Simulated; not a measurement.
# CaInH2: one candidate of a structure search, part 2 of 3

The task: take a trial cell of CaInH2 to zero force and stress.

DFT PBE, scalar-relativistic, plane waves, PAW. The steps go on from the part before.

## 3. Full relaxation

Contents of input.yaml:

```yaml
crystal:
  lattice:
    - [4.752, 0.0, 0.0]
    - [0.0, 4.752, 0.0]
    - [0.0, 0.0, 2.62925769]
  atoms:
    - { symbol: Ca, position: [0.5, 0.5, 0.5] }
    - { symbol: In, position: [0.0, 0.0, 0.0] }
    - { symbol: H, position: [0.5, 0.0, 0.0] }
    - { symbol: H, position: [0.0, 0.5, 0.0] }
basis:
  ecutwfc: 420
kpoints:
  mp_grid: { grid: [10, 10, 18] }
hamiltonian:
  xc: pbe
scf:
  occupations: { method: gaussian, width: 0.1 }
output:
  forces: true
  stress: true
  eigenvalues: true
  write_density: true
  write_potential: true
  elf: true
  volumetric_format: npy
relax:
  adjacent_minimum: "off"
  f_tol: 0.01
  max_steps: 80
  cell: { stress_tol: 0.05 }
```

Run with:

```sh
$ dft run input.yaml --threads 1 --pin off --max-ram 2048MiB --backend cpu --events-out ev --progress --plain --runs-dir out
```

Standard output:

```text
Warning: RAYON_NUM_THREADS=1 ignored (pool sized by the plan → 1); use --threads N
Engine: dft, x86_64-unknown-linux-gnu
Pseudopotentials: kind: paw
Pseudopotential: Ca, paw, valence charge 10, recommended cutoff 420 eV (normal), Ca.paw
Pseudopotential: In, paw, valence charge 13, recommended cutoff 420 eV (normal), In.paw
Pseudopotential: H, paw, valence charge 1, recommended cutoff 420 eV (normal), H.paw
Functional definition: PBE
  parameter kappa = 0.804
  parameter beta = 0.06672455060314922
  exchange = pbe_x(kappa = kappa, mu = beta*pi^2/3)
  correlation = pbe_c(beta = beta)
Crystal: 4 atoms, lattice volume = 59.373 Å³
Basis set: ecut = 420 eV, 1137 PW (Γ), exchange–correlation on 64×64×36 points (8 copies of the dense FFT grid, shifted against one another)
Bands: 17, of which v1, the nominal top of the filled ones, is band 13 counted from 1 (12 counted from 0)
Symmetry: 16 space group operations
Space group: P4/mmm (ITA 123), of the structure as read, at distance tolerance 3.9e-5 Å
k-points: 210 of 1800
Non-local potential: Ca, projectors of the file, l = 0: 3, l = 1: 2, l = 2: 2
Non-local potential: In, projectors of the file, l = 0: 2, l = 1: 2, l = 2: 2, l = 3: 2
Non-local potential: H, projectors of the file, l = 0: 2, l = 1: 1
PAW form: soft (Blöchl's): semilocal exchange-correlation on the pseudo side does not see the compensation charge
PAW one-centre angular grid: Ca, 110 points (default); XC on 64 Gauss nodes
PAW one-centre angular grid: In, 590 points (default); XC on 64 Gauss nodes
PAW one-centre angular grid: H, 110 points (default); XC on 64 Gauss nodes
Initial density: superposition of atomic densities (neutral atoms: chi_scale 0, normalization atom), corrected by the library's trained network
Initial wavefunctions: pseudopotential atomic-orbital guess
Functional: x = pbe(κ = 0.804, μ = 0.2195149727645171), c = pbe(β = 0.06672455060314922)
SCF iter   1: F=—  HF=-7445.206323 eV  |F-HF|=—  |Δ(HF+E_count)|=         —  Δρ=5.95e-3  dr2=3.29e-2  ethr=1.77e-3  ⟨swp⟩=7.0  Hψ=21191  notcnv=0
preconditioner: auto → none  [metal: Δε(μ)=0.006 eV  Ē_g=12.772 eV  σ=0.100 eV  W_gap=0.04  n_scr=8 (ndim 8)  ℏωp=19.9 eV  f_vac=0.000  D(μ)=1.88/eV (n_scr^D=10)  sad-step TF]
SCF iter   2: F=—  HF=-7445.202437 eV  |F-HF|=—  |Δ(HF+E_count)|=   3.89e-3  Δρ=3.98e-3  dr2=1.49e-2  ethr=1.32e-4  ⟨swp⟩=1.0  Hψ=5258  notcnv=0
SCF iter   3: F=—  HF=-7445.201570 eV  |F-HF|=—  |Δ(HF+E_count)|=   8.67e-4  Δρ=2.41e-3  dr2=1.18e-2  ethr=5.95e-5  ⟨swp⟩=2.0  Hψ=5209  notcnv=0  defer=6
SCF iter   4: F=—  HF=-7445.199080 eV  |F-HF|=—  |Δ(HF+E_count)|=   2.49e-3  Δρ=8.73e-4  dr2=4.70e-4  ethr=4.71e-5  ⟨swp⟩=1.7  Hψ=3764  notcnv=0  defer=4
SCF iter   5: F=—  HF=-7445.199232 eV  |F-HF|=—  |Δ(HF+E_count)|=   1.52e-4  Δρ=7.12e-4  dr2=7.79e-4  ethr=1.88e-6  ⟨swp⟩=2.0  Hψ=4346  notcnv=0
SCF iter   6: F=—  HF=-7445.199059 eV  |F-HF|=—  |Δ(HF+E_count)|=   1.73e-4  Δρ=1.50e-4  dr2=4.18e-5  ethr=1.88e-6  ⟨swp⟩=1.9  Hψ=4090  notcnv=0  defer=1
SCF iter   7: F=—  HF=-7445.199010 eV  |F-HF|=—  |Δ(HF+E_count)|=   4.91e-5  Δρ=2.12e-5  dr2=2.13e-7  ethr=1.67e-7  ⟨swp⟩=2.0  Hψ=4121  notcnv=0  defer=4
SCF iter   8: F=-7445.199010 eV  HF=-7445.199010 eV  |F-HF|=2.70e-10  |Δ(HF+E_count)|=   3.52e-8  Δρ=3.84e-6  dr2=4.60e-9  ethr=4.00e-10  ⟨swp⟩=10.0  Hψ=26411  notcnv=0
SCF 1 converged in 8 iterations: F = -7445.199010 eV  dr2 = 4.60e-9
relax step   1: F+E_penalty+E_count = -7445.19901001 eV  Δ(F+E_penalty+E_count) = +0.000e0 eV  max|allowed force component| = 2.379e-29 eV/Å  Δτ_max = 0.0000 Å  P = +4.113 GPa  Ω = 59.373 Å³  (8 SCF iters, dr2 threshold 1.00e-7 eV, accepted)
Crystal: 4 atoms, lattice volume = 60.272 Å³
Basis set: ecut = 420 eV, 1169 PW (Γ), exchange–correlation on 64×64×36 points (8 copies of the dense FFT grid, shifted against one another)
Initial density: handed on by an earlier stage of this run
Initial wavefunctions: those handed on with the density
iter 1 solved again at ethr=1.23e-4 eV; its pass at ethr=3.10e-3 eV (dr2=3.08e-2 eV) is discarded
SCF iter   1: F=—  HF=-7445.667505 eV  |F-HF|=—  |Δ(HF+E_count)|=         —  Δρ=4.61e-3  dr2=3.12e-2  ethr=1.23e-4  ⟨swp⟩=1.0  Hψ=23248  notcnv=0
preconditioner: auto → Kerker (q_TF=auto, 2.356 Å⁻¹)  [metal: Δε(μ)=0.032 eV  Ē_g=12.800 eV  σ=0.100 eV  W_gap=0.18  n_scr=10 (ndim 8)  ℏωp=19.7 eV  f_vac=0.000  D(μ)=1.91/eV (n_scr^D=10)]
SCF iter   2: F=—  HF=-7445.662799 eV  |F-HF|=—  |Δ(HF+E_count)|=   4.71e-3  Δρ=2.38e-3  dr2=7.47e-3  ethr=1.23e-4  ⟨swp⟩=1.2  Hψ=3619  notcnv=0
SCF iter   3: F=—  HF=-7445.661429 eV  |F-HF|=—  |Δ(HF+E_count)|=   1.37e-3  Δρ=4.98e-4  dr2=2.77e-4  ethr=2.99e-5  ⟨swp⟩=1.5  Hψ=3724  notcnv=0
SCF iter   4: F=—  HF=-7445.661383 eV  |F-HF|=—  |Δ(HF+E_count)|=   4.57e-5  Δρ=1.08e-4  dr2=6.76e-6  ethr=1.11e-6  ⟨swp⟩=2.2  Hψ=4621  notcnv=0
SCF iter   5: F=—  HF=-7445.661386 eV  |F-HF|=—  |Δ(HF+E_count)|=   2.87e-6  Δρ=2.95e-5  dr2=7.30e-7  ethr=2.71e-8  ⟨swp⟩=2.4  Hψ=5871  notcnv=0
SCF iter   6: F=-7445.661386 eV  HF=-7445.661386 eV  |F-HF|=1.34e-8  |Δ(HF+E_count)|=   1.12e-7  Δρ=8.28e-6  dr2=5.28e-8  ethr=1.60e-9  ⟨swp⟩=9.5  Hψ=25918  notcnv=0
the search or the solves at the SCF's close seem to have found levels that the self-consistency loop had missed (the run counts 1). By its estimate they hold under 1e-12 electrons; where the run keeps them, the occupations were computed again with them
SCF 2 converged in 6 iterations: F = -7445.661386 eV  dr2 = 5.28e-8
  Residual-converged pass: ⟨swp⟩=1.0  Hψ=4411  notcnv=0  max |occ|·‖R‖ = 7.1e-9 eV (tolerance 1.0e-8 eV)  dr2=5.28e-8  dr2_onsite=8.24e-10  max |Δocc| = 2.3e-9
relax step   2: F+E_penalty+E_count = -7445.66138620 eV  Δ(F+E_penalty+E_count) = -4.624e-1 eV  max|allowed force component| = 3.833e-29 eV/Å  Δτ_max = 0.0000 Å  P = +2.152 GPa  Ω = 60.272 Å³  energy of the carried Pulay correction = -6.368e-4 eV  (6 SCF iters, dr2 threshold 4.00e-7 eV, accepted)
Crystal: 4 atoms, lattice volume = 59.989 Å³
iter 1 solved again at ethr=4.49e-5 eV; its pass at ethr=3.10e-3 eV (dr2=1.12e-2 eV) is discarded
SCF iter   1: F=—  HF=-7446.005703 eV  |F-HF|=—  |Δ(HF+E_count)|=         —  Δρ=3.67e-3  dr2=1.14e-2  ethr=4.49e-5  ⟨swp⟩=1.9  Hψ=24988  notcnv=0
preconditioner: auto → Kerker (q_TF=auto, 2.358 Å⁻¹)  [metal: Δε(μ)=0.015 eV  Ē_g=12.739 eV  σ=0.100 eV  W_gap=0.09  n_scr=10 (ndim 8)  ℏωp=19.8 eV  f_vac=0.000  D(μ)=1.84/eV (n_scr^D=10)]
SCF iter   2: F=—  HF=-7446.004708 eV  |F-HF|=—  |Δ(HF+E_count)|=   9.94e-4  Δρ=2.14e-3  dr2=3.52e-3  ethr=4.49e-5  ⟨swp⟩=1.1  Hψ=3596  notcnv=0
SCF iter   3: F=—  HF=-7446.004432 eV  |F-HF|=—  |Δ(HF+E_count)|=   2.77e-4  Δρ=3.89e-4  dr2=1.11e-4  ethr=1.41e-5  ⟨swp⟩=1.2  Hψ=3620  notcnv=0
SCF iter   4: F=—  HF=-7446.004519 eV  |F-HF|=—  |Δ(HF+E_count)|=   8.76e-5  Δρ=8.77e-5  dr2=3.96e-6  ethr=4.45e-7  ⟨swp⟩=2.2  Hψ=5851  notcnv=0
SCF iter   5: F=-7446.004522 eV  HF=-7446.004522 eV  |F-HF|=1.32e-7  |Δ(HF+E_count)|=   2.93e-6  Δρ=2.24e-5  dr2=2.56e-7  ethr=1.60e-9  ⟨swp⟩=10.9  Hψ=27544  notcnv=0
SCF 3 converged in 5 iterations: F = -7446.004522 eV  dr2 = 2.56e-7
  Residual-converged pass: ⟨swp⟩=1.0  Hψ=4421  notcnv=0  max |occ|·‖R‖ = 7.1e-9 eV (tolerance 1.0e-8 eV)  dr2=2.56e-7  dr2_onsite=3.80e-8  max |Δocc| = 1.2e-9
relax step   3: F+E_penalty+E_count = -7446.00452222 eV  Δ(F+E_penalty+E_count) = -3.431e-1 eV  max|allowed force component| = 2.370e-29 eV/Å  Δτ_max = 0.0000 Å  P = +1.568 GPa  Ω = 59.989 Å³  energy of the carried Pulay correction = -7.117e-4 eV  (5 SCF iters, dr2 threshold 4.00e-7 eV, accepted)
[... from here on, the SCF cycles and remarks between the steps are left out ...]
relax step   4: F+E_penalty+E_count = -7446.22204880 eV  Δ(F+E_penalty+E_count) = -2.175e-1 eV  max|allowed force component| = 4.918e-30 eV/Å  Δτ_max = 0.0000 Å  P = +1.312 GPa  Ω = 59.861 Å³  energy of the carried Pulay correction = -8.603e-4 eV  (6 SCF iters, dr2 threshold 4.00e-7 eV, accepted)
relax step   5: F+E_penalty+E_count = -7446.33882896 eV  Δ(F+E_penalty+E_count) = -1.168e-1 eV  max|allowed force component| = 1.356e-31 eV/Å  Δτ_max = 0.0000 Å  P = +0.943 GPa  Ω = 60.080 Å³  energy of the carried Pulay correction = -1.177e-3 eV  (5 SCF iters, dr2 threshold 4.00e-7 eV, accepted)
relax step   6: F+E_penalty+E_count = -7446.36920989 eV  Δ(F+E_penalty+E_count) = -3.038e-2 eV  max|allowed force component| = 4.918e-30 eV/Å  Δτ_max = 0.0000 Å  P = +0.099 GPa  Ω = 61.044 Å³  energy of the carried Pulay correction = -1.808e-3 eV  (6 SCF iters, dr2 threshold 4.00e-7 eV, accepted)
relax step   7: F+E_penalty+E_count = -7446.37065991 eV  Δ(F+E_penalty+E_count) = -1.450e-3 eV  max|allowed force component| = 6.409e-31 eV/Å  Δτ_max = 0.0000 Å  P = +0.061 GPa  Ω = 61.042 Å³  energy of the carried Pulay correction = -1.852e-3 eV  (4 SCF iters, dr2 threshold 4.00e-7 eV, accepted)
relax step   8: F+E_penalty+E_count = -7446.37061434 eV  Δ(F+E_penalty+E_count) = +4.557e-5 eV  max|allowed force component| = 9.762e-30 eV/Å  Δτ_max = 0.0000 Å  P = -0.041 GPa  Ω = 61.176 Å³  energy of the carried Pulay correction = -1.915e-3 eV  (5 SCF iters, dr2 threshold 1.88e-8 eV, accepted)
relax step   9: F+E_penalty+E_count = -7446.40614389 eV  Δ(F+E_penalty+E_count) = -3.553e-2 eV  max|allowed force component| = 9.466e-30 eV/Å  Δτ_max = 0.0000 Å  P = +0.718 GPa  Ω = 61.176 Å³  stress off target by 2.15e0 GPa  SCF on the basis re-selected at this cell (its energy is not comparable with the rows above)  (7 SCF iters)
relax step  10: F+E_penalty+E_count = -7446.41890774 eV  Δ(F+E_penalty+E_count) = -1.276e-2 eV  max|allowed force component| = 2.367e-30 eV/Å  Δτ_max = 0.0000 Å  P = +0.293 GPa  Ω = 62.159 Å³  energy of the carried Pulay correction = -5.027e-4 eV  (5 SCF iters, dr2 threshold 4.00e-7 eV, accepted)
relax step  11: F+E_penalty+E_count = -7446.42282808 eV  Δ(F+E_penalty+E_count) = -3.920e-3 eV  max|allowed force component| = 7.013e-30 eV/Å  Δτ_max = 0.0000 Å  P = +0.063 GPa  Ω = 62.864 Å³  energy of the carried Pulay correction = -8.749e-4 eV  (5 SCF iters, dr2 threshold 4.00e-7 eV, accepted)
relax step  12: F+E_penalty+E_count = -7446.42289024 eV  Δ(F+E_penalty+E_count) = -6.216e-5 eV  max|allowed force component| = 1.516e-30 eV/Å  Δτ_max = 0.0000 Å  P = -0.008 GPa  Ω = 63.085 Å³  energy of the carried Pulay correction = -9.941e-4 eV  (5 SCF iters, dr2 threshold 1.13e-7 eV, accepted)
relax step  13: F+E_penalty+E_count = -7446.42291807 eV  Δ(F+E_penalty+E_count) = -2.784e-5 eV  max|allowed force component| = 7.433e-30 eV/Å  Δτ_max = 0.0000 Å  P = -0.002 GPa  Ω = 63.056 Å³  energy of the carried Pulay correction = -9.790e-4 eV  (5 SCF iters, dr2 threshold 6.41e-9 eV, accepted)
iter 1 solved again at ethr=9.75e-7 eV; its pass at ethr=3.10e-3 eV (dr2=2.44e-4 eV) is discarded
SCF iter   1: F=—  HF=-7446.423930 eV  |F-HF|=—  |Δ(HF+E_count)|=         —  Δρ=1.70e-4  dr2=1.15e-6  ethr=9.75e-7  ⟨swp⟩=2.7  Hψ=29425  notcnv=0
preconditioner: auto → Kerker (q_TF=auto, 2.338 Å⁻¹)  [metal: Δε(μ)=0.013 eV  Ē_g=12.566 eV  σ=0.100 eV  W_gap=0.07  n_scr=10 (ndim 8)  ℏωp=19.3 eV  f_vac=0.000  D(μ)=1.65/eV (n_scr^D=10)]
SCF iter   2: F=—  HF=-7446.424024 eV  |F-HF|=—  |Δ(HF+E_count)|=   9.42e-5  Δρ=8.75e-5  dr2=3.00e-7  ethr=4.62e-9  ⟨swp⟩=2.7  Hψ=5467  notcnv=0
SCF iter   3: F=—  HF=-7446.424059 eV  |F-HF|=—  |Δ(HF+E_count)|=   3.53e-5  Δρ=5.24e-6  dr2=2.05e-9  ethr=1.20e-9  ⟨swp⟩=2.1  Hψ=4423  notcnv=0
SCF iter   4: F=—  HF=-7446.424059 eV  |F-HF|=—  |Δ(HF+E_count)|=   6.04e-8  Δρ=6.59e-7  dr2=1.06e-10  ethr=8.18e-12  ⟨swp⟩=2.4  Hψ=5962  notcnv=0
SCF iter   5: F=-7446.424059 eV  HF=-7446.424059 eV  |F-HF|=3.73e-11  |Δ(HF+E_count)|=   1.92e-9  Δρ=1.32e-7  dr2=1.00e-11  ethr=1.00e-12  ⟨swp⟩=6.4  Hψ=16413  notcnv=0
SCF 14 converged in 5 iterations: F = -7446.424059 eV  dr2 = 1.00e-11
relax step  14: F+E_penalty+E_count = -7446.42405931 eV  Δ(F+E_penalty+E_count) = -1.141e-3 eV  max|allowed force component| = 6.194e-31 eV/Å  Δτ_max = 0.0000 Å  P = -0.002 GPa  Ω = 63.056 Å³  stress off target by 9.00e-3 GPa  SCF on the basis re-selected at this cell (its energy is not comparable with the rows above)  (5 SCF iters)
basis re-selected at this cell: Δ(F+E_penalty+E_count) = -1.141e-3 eV, ΔP = +0.000 GPa vs the last step (what re-selecting the basis moved, of the pressure what is left beyond the Pulay correction that the steps carried, after the strain that the cell walked since its last selection, with what the two solves' SCF thresholds leave and, on support functions, any second-order correction that the steps lacked; it is no measure of the basis error at this ecutwfc). This SCF's stress stands 9.00e-3 GPa from its target on what of the cell is left free (relax.cell.stress_tol is 5.00e-2 GPa) and its largest allowed force component is 6.19e-31 eV/Å (relax.f_tol is 1.00e-2 eV/Å): within both
SCF converged after 5 iterations
Free energy (F): -7446.424059 eV
Harris-Foulkes:  -7446.424059 eV  (|F-HF|=3.73e-11)
Internal energy: -7446.415792 eV  (E = F + TS)
E sigma→0 (E₀):  -7446.419926 eV
Entropy (-TS):   -0.008267 eV (-2.067 meV/atom)
Fermi energy:    8.777454 eV
--- Per-component energies (eV) ---
  E_band       = -185.759832
  E_kinetic    = 546.605748
  E_local      = -1919.472253  (includes V_loc(G=0)·N_el)
  E_nonlocal   = 432.381661
  E_hartree    = 707.816725
  E_xc         = -371.010495
  E_vxc        = -294.383168  (∫ρ·V_xc dr)
  E_paw        = -5012.504895  (= ΣΔE_a)
  E_vpaw       = -366.523147  (= ΣTr[D̂ρ^β])
  E_aug_tail   = -0.002081  (compensation charges beyond the density's cutoff)
  E_ewald      = -1830.230202
  E_smearing   = -0.008267  (= −TS)
  E_closure    = 0.000000  (closes the sum)
  Σ components = -7446.424059   (vs F -7446.424059, Δ=0.00e0)
--- Forces (eV/Å), atoms counted from 1 ---
  atom   1  Ca     0.00000000     0.00000000     0.00000000
  atom   2  In     0.00000000     0.00000000     0.00000000
  atom   3  H      0.00000000    -0.00000000     0.00000000
  atom   4  H      0.00000000    -0.00000000     0.00000000
  max |Σ_I F_I| component: 6.78e-31 eV/Å
--- Stress (GPa, compression-positive) ---
       -0.007158       0.000000       0.000000
        0.000000      -0.007158       0.000000
        0.000000       0.000000       0.009000
  P = ⅓ Tr σ = -0.0018 GPa (-0.018 kbar)
--- Band table (eV; the first three rows and the last of 210) ---
  k-point 0: bands = ["-33.5353", "-14.5377", "-14.5377", "-14.4274", "-6.2846", "-6.2178", "-6.1067", "-6.0068", "-6.0068", "-0.8594", "4.9195", "8.3852", "8.9321", "8.9321", "11.3273", "11.5055", "12.2249"]
  k-point 1: bands = ["-33.5345", "-14.5368", "-14.5368", "-14.4361", "-6.2838", "-6.2111", "-6.1062", "-6.0097", "-6.0097", "-0.8221", "4.9444", "8.3902", "8.9341", "8.9341", "11.3364", "11.5359", "12.2175"]
  k-point 2: bands = ["-33.5324", "-14.5341", "-14.5341", "-14.4610", "-6.2817", "-6.1917", "-6.1051", "-6.0178", "-6.0178", "-0.7116", "5.0181", "8.3652", "8.9362", "8.9362", "11.3628", "11.5693", "11.6387"]
  k-point 209: bands = ["-33.5075", "-14.6933", "-14.5339", "-14.5339", "-6.1169", "-6.1153", "-6.1153", "-6.0905", "-5.9125", "2.9646", "2.9646", "5.1832", "6.7573", "10.6038", "10.8658", "10.8658", "12.2778"]
--- Relaxed structure (12 steps of the walk, 12 accepted, 2 SCFs on fresh bases) ---
  F+E_penalty+E_count = -7446.42405931 eV   max|allowed force component| = 6.194e-31 eV/Å   (the final SCF, on the basis selected at the relaxed cell)
  cell:  # Å, volume = 63.0564 Å³
    - [4.288782089142322, 1.546870850684228e-33, 0.0]
    - [2.0160639049202023e-33, 4.288782089142322, 0.0]
    - [0.0, 0.0, 3.4281590896051193]
  atoms:
    - { symbol: Ca, position: [0.5, 0.5, 0.5] }
    - { symbol: In, position: [2.2024440135829624e-35, -6.5079518102264e-36, 0.0] }
    - { symbol: H, position: [0.5, 2.2572361008540553e-38, 0.0] }
    - { symbol: H, position: [1.7715283656173916e-35, 0.5, 0.0] }
```

Run time: 3 min. Hardware: 1 thread of Intel Xeon Platinum 8259CL at 2.50GHz (Skylake/Cascade Lake), shared host; peak memory 0.56 GiB.

Relaxation path:

| step | E - E(step 1) (eV/cell) | largest force component (eV/Å) | pressure (GPa) | volume (Å³) |
| --- | --- | --- | --- | --- |
| 1 | 0.0000 | 0.0000 | 4.11 | 59.37 |
| 2 | -0.4624 | 0.0000 | 2.15 | 60.27 |
| 3 | -0.8055 | 0.0000 | 1.57 | 59.99 |
| 4 | -1.0230 | 0.0000 | 1.31 | 59.86 |
| 5 | -1.1398 | 0.0000 | 0.94 | 60.08 |
| 6 | -1.1702 | 0.0000 | 0.10 | 61.04 |
| 7 | -1.1716 | 0.0000 | 0.06 | 61.04 |
| 8 | -1.1716 | 0.0000 | -0.04 | 61.18 |
| 9 | -1.2071 | 0.0000 | 0.72 | 61.18 |
| 10 | -1.2199 | 0.0000 | 0.29 | 62.16 |
| 11 | -1.2238 | 0.0000 | 0.06 | 62.86 |
| 12 | -1.2239 | 0.0000 | -0.01 | 63.08 |
| 13 | -1.2239 | 0.0000 | 0.00 | 63.06 |
| 14 | -1.2250 | 0.0000 | 0.00 | 63.06 |

Step 1 is the start. Steps 9, 14 each repeat the geometry before them on a plane-wave basis chosen anew, so the energy can jump there without any move.

|  | before | after | change |
| --- | --- | --- | --- |
| a (Å) | 4.752 | 4.289 | -9.7 % |
| b (Å) | 4.752 | 4.289 | -9.7 % |
| c (Å) | 2.629 | 3.428 | +30.4 % |
| volume (Å³/atom) | 14.84 | 15.76 | +6.2 % |
| shortest distance (Å) | 2.376 | 2.144 | -9.7 % |
| space group (0.01 Å) | P4/mmm | P4/mmm | same |

Forces and stress were held to the start's 16 operations: a distortion of lower symmetry was not tested.

Density in a lattice plane of the grid's cell (edges 4.29 and 4.29 Å, at 0.000 of the third edge), which holds In and H.

Ten even steps from ' ' (0.07 e/Å³) to '@' (13.00 e/Å³):
```
%%##==::..                              ..::==##
====--..                                  ..--==
::....                                      ....
                                                
                                                
                                                
                                                
                                                
                                                
..                                              
                                                
                                                
                                                
                                                
                                                
                                                
::....                                      ....
====--..                                  ..--==
%%##==::..                              ..::==##
@@%%++--..              ..              ..--++%%
```
Columns run along the first of these edges and rows up along the second, over one cell in 24 and 20 even steps from the bottom left corner. Atoms in the plane (fractional): In at (0.00, 1.00), H at (0.50, 0.00), H at (0.00, 0.50).

ELF in the same plane.

Ten even steps from ' ' (0.00) to '@' (1.00):
```
      ..::::::--++%%@@@@@@@@@@%%++--::::::..    
    ..::::::::--++##@@@@@@@@@@##++--::::::::..  
....::::::::::--==**##%%@@%%##**==--::::::::::..
::::::::::::::::--==++******++==--::::::::::::::
::::::::::::::::::----======----::::::::::::::::
----------::::::::::::::::::::::::::::::--------
******++==--::::..................::::--==++****
@@@@%%%%**==--::..................::--==**%%%%@@
@@@@@@@@%%**--::::..............::::--**%%@@@@@@
@@@@@@@@%%**==::::..............::::==**%%@@@@@@
@@@@@@@@%%**--::::..............::::--**%%@@@@@@
@@@@%%%%**==--::..................::--==**%%%%@@
******++==--::::..................::::--==++****
----------::::::::::::::::::::::::::::::--------
::::::::::::::::::----======----::::::::::::::::
::::::::::::::::--==++******++==--::::::::::::::
....::::::::::--==**##%%@@%%##**==--::::::::::..
    ..::::::::--++##@@@@@@@@@@##++--::::::::..  
      ..::::::--++%%@@@@@@@@@@%%++--::::::..    
        ::::::--++%%@@@@@@@@@@%%++--::::::      
```
Columns run along the first of these edges and rows up along the second, over one cell in 24 and 20 even steps from the bottom left corner. Atoms in the plane (fractional): In at (0.00, 1.00), H at (0.50, 0.00), H at (0.00, 0.50).

Both are smooth fields of the valence electrons: close to the nuclei they are not physical.

The highest ELF values outside the cores: 1.00 at H; 0.49 between the atoms, 1.7 Å from In.

(Continued in part 3 of 3.)
